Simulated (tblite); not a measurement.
# C4H6 (SMILES CC#CC): GFN1-xTB

Aim: the electronic atomisation energy of C4H6 at GFN1-xTB, from 3 runs. 

Program for the calculation: tblite 0.8.0.

10 further runs of the same task are left out: 10 set aside as unsound or not needed.

### 1 Starting point

C4H6 has 10 atoms, charge 0, and is taken as a singlet. As SMILES, `CC#CC`. Geometry: relaxed at PBE0-D4/def2-TZVP.

Bond lengths: C1–C2 1.451 Å, C2–C3 1.202 Å, C3–C4 1.451 Å, C1–H5 1.093 Å, C1–H6 1.093 Å, C1–H7 1.093 Å, C4–H8 1.093 Å, C4–H9 1.093 Å, C4–H10 1.093 Å. Some angles: C1–C2–C3 180.0°, C2–C3–C4 180.0°, C2–C1–H5 111.1°, C2–C1–H6 111.1°, C2–C1–H7 111.1°, C3–C4–H8 111.1°, C3–C4–H9 111.1°, C3–C4–H10 111.1°, H5–C1–H6 107.8°, H5–C1–H7 107.8°.

### 2 Energy and gradient at GFN1-xTB

File xtb_job.py:

```python
import json
import numpy as np
from ase import Atoms
from ase.units import Bohr
from tblite.ase import TBLite
from ase.units import kcal, mol as mol_
from ase.units import Debye

molecule = Atoms(["C", "C", "C", "C", "H", "H", "H", "H", "H", "H"], positions=Bohr * np.array([
    [-1.867805, 2.289025, -2.490848],
    [-0.536493, 0.663294, -0.728678],
    [0.566540, -0.683136, 0.730379],
    [1.899364, -2.308300, 2.491982],
    [-2.939658, 1.177677, -3.862978],
    [-3.196094, 3.525095, -1.503844],
    [-0.550477, 3.485978, -3.538701],
    [3.936300, -2.258601, 2.153532],
    [1.568851, -1.718139, 4.443691],
    [1.276510, -4.269458, 2.311135],
]))
start = molecule.get_positions()

molecule.calc = TBLite(
    method="GFN1-xTB",
    charge=0,
    accuracy=0.1,
    spin_polarization=1.0,
    verbosity=0,
)
print(f"Energy: {molecule.get_potential_energy() / (kcal / mol_):.6f} kcal/mol")
print(f"Dipole: {np.linalg.norm(molecule.get_dipole_moment()) / Debye:.4f} D")
print("Charges:", np.round(molecule.get_charges(), 4))
print("Forces (eV/angstrom):")
for a, F in zip(molecule, molecule.get_forces()):
    print(f"{a.symbol:<2} {F[0]:11.6f} {F[1]:11.6f} {F[2]:11.6f}")
json.dump(dict(energy=molecule.get_potential_energy(), forces=molecule.get_forces().tolist(), dipole=molecule.get_dipole_moment().tolist(), charges=molecule.get_charges().tolist(),
               symbols=molecule.get_chemical_symbols(), start=start.tolist(), final=molecule.positions.tolist()), open("results.json", "w"))
```

Started as:

```sh
python xtb_job.py
```

Output:

```text
Energy: -7299.199306 kcal/mol
Dipole: 0.0006 D
Charges: [-0.0542 -0.0632 -0.0633 -0.0542  0.0391  0.0391  0.0391  0.0391  0.0391
  0.0391]
Forces (eV/angstrom):
C    -0.178622    0.213181   -0.233193
C     0.118705   -0.143811    0.155928
C    -0.117286    0.144238   -0.155892
C     0.173612   -0.215647    0.233928
H     0.026495   -0.055608    0.035369
H     0.023429   -0.032323    0.058943
H     0.051314   -0.032131    0.037662
H    -0.015200    0.045000   -0.052326
H    -0.040111    0.050601   -0.029996
H    -0.042335    0.026500   -0.050423
```

Wall time 0.29 s (1 thread of Intel Xeon at 2.70GHz, shared host).

### 3 The C atom: a single-point energy at GFN1-xTB

File xtb_job.py:

```python
import json
import numpy as np
from tblite.interface import Calculator

symbols = ["C"]
numbers = np.array([6])
positions = np.array([  # bohr
    [0.000000, 0.000000, 0.000000],
])

tb = Calculator("GFN1-xTB", numbers, positions, charge=0, uhf=2)
tb.set("verbosity", 0)
tb.set("accuracy", 0.1)
tb.add("spin-polarization", 1.0)
res = tb.singlepoint()

print(f"total energy: {res.get('energy') * 2625.4996:.8f} kJ/mol")
eps = np.atleast_2d(res.get("orbital-energies")) * 27.211386
occ = np.atleast_2d(res.get("orbital-occupations"))
filled = occ.sum(axis=0) if eps.shape[0] == 1 else occ[0]
homo = np.nonzero(filled > 0.5)[0].max()
print(f"HOMO {eps[0, homo]:.4f} eV")
if homo + 1 < eps.shape[1]:
    print(f"LUMO {eps[0, homo + 1]:.4f} eV, gap {eps[0, homo + 1] - eps[0, homo]:.4f} eV")
mu = res.get("dipole") * 2.541746
print(f"Dipole moment: {np.linalg.norm(mu):.4f} D, components " + " ".join(f"{c:.4f}" for c in mu))
q = res.get("charges")
print("Charges:", " ".join(f"{s}{i + 1}={c:+.4f}" for i, (s, c) in enumerate(zip(symbols, q))))
out = {k: np.asarray(res.get(k)).tolist() for k in ("energy", "gradient", "charges", "dipole", "orbital-energies", "orbital-occupations")}
out.update(symbols=symbols, positions=(positions * 0.529177210903).tolist())
json.dump(out, open("results.json", "w"))
```

Run the same way, it converges to -1.78467 Eh (log not shown).

### 4 The H atom: the energy at GFN1-xTB

File geom.xyz:

```xyz
1

H      0.000000     0.000000     0.000000
```

File script.py:

```python
"""GFN1-xTB single point with ASE"""
import json
import numpy as np
from ase.io import read
from tblite.ase import TBLite
from ase.units import kcal, mol as mol_
from ase.units import Debye

atoms = read("geom.xyz")
start = atoms.get_positions()

atoms.calc = TBLite(
    method="GFN1-xTB",
    multiplicity=2,
    accuracy=0.1,
    spin_polarization=1.0,
    verbosity=0,
)
print(f"E: {atoms.get_potential_energy() / (kcal / mol_):.6f} kcal/mol")
print(f"Dipole: {np.linalg.norm(atoms.get_dipole_moment()) / Debye:.4f} D")
print("Charges:", np.round(atoms.get_charges(), 4))
json.dump(dict(energy=atoms.get_potential_energy(), forces=atoms.get_forces().tolist(), dipole=atoms.get_dipole_moment().tolist(), charges=atoms.get_charges().tolist(),
               symbols=atoms.get_chemical_symbols(), start=start.tolist(), final=atoms.positions.tolist()), open("results.json", "w"))
```

Run the same way, it converges to -0.43724 Eh (log not shown).

### 5 Results

At GFN1-xTB:

```
                                     quantity         value
                       molecule: total energy  -11.63201 Eh
                      molecule: dipole moment        0.00 D
           molecule: largest force on an atom    0.363 eV/Å
                         C atom: total energy   -1.78467 Eh
                        C atom: dipole moment        0.00 D
C atom: HOMO energy (as the program lists it)     -11.29 eV
             C atom: largest force on an atom    0.000 eV/Å
                         H atom: total energy   -0.43724 Eh
                        H atom: dipole moment        0.00 D
             H atom: largest force on an atom    0.000 eV/Å
                electronic atomisation energy     50.882 eV
```

Taking the molecule apart into free atoms costs 50.88 eV (1173 kcal/mol), before zero-point energy and without spin-orbit coupling. The largest force (molecule) is 0.36 eV/Å: the shape isn't a stationary point for this species at this level. Tight-binding and semi-empirical models aren't fitted to free atoms, so this value can be far from the true one.
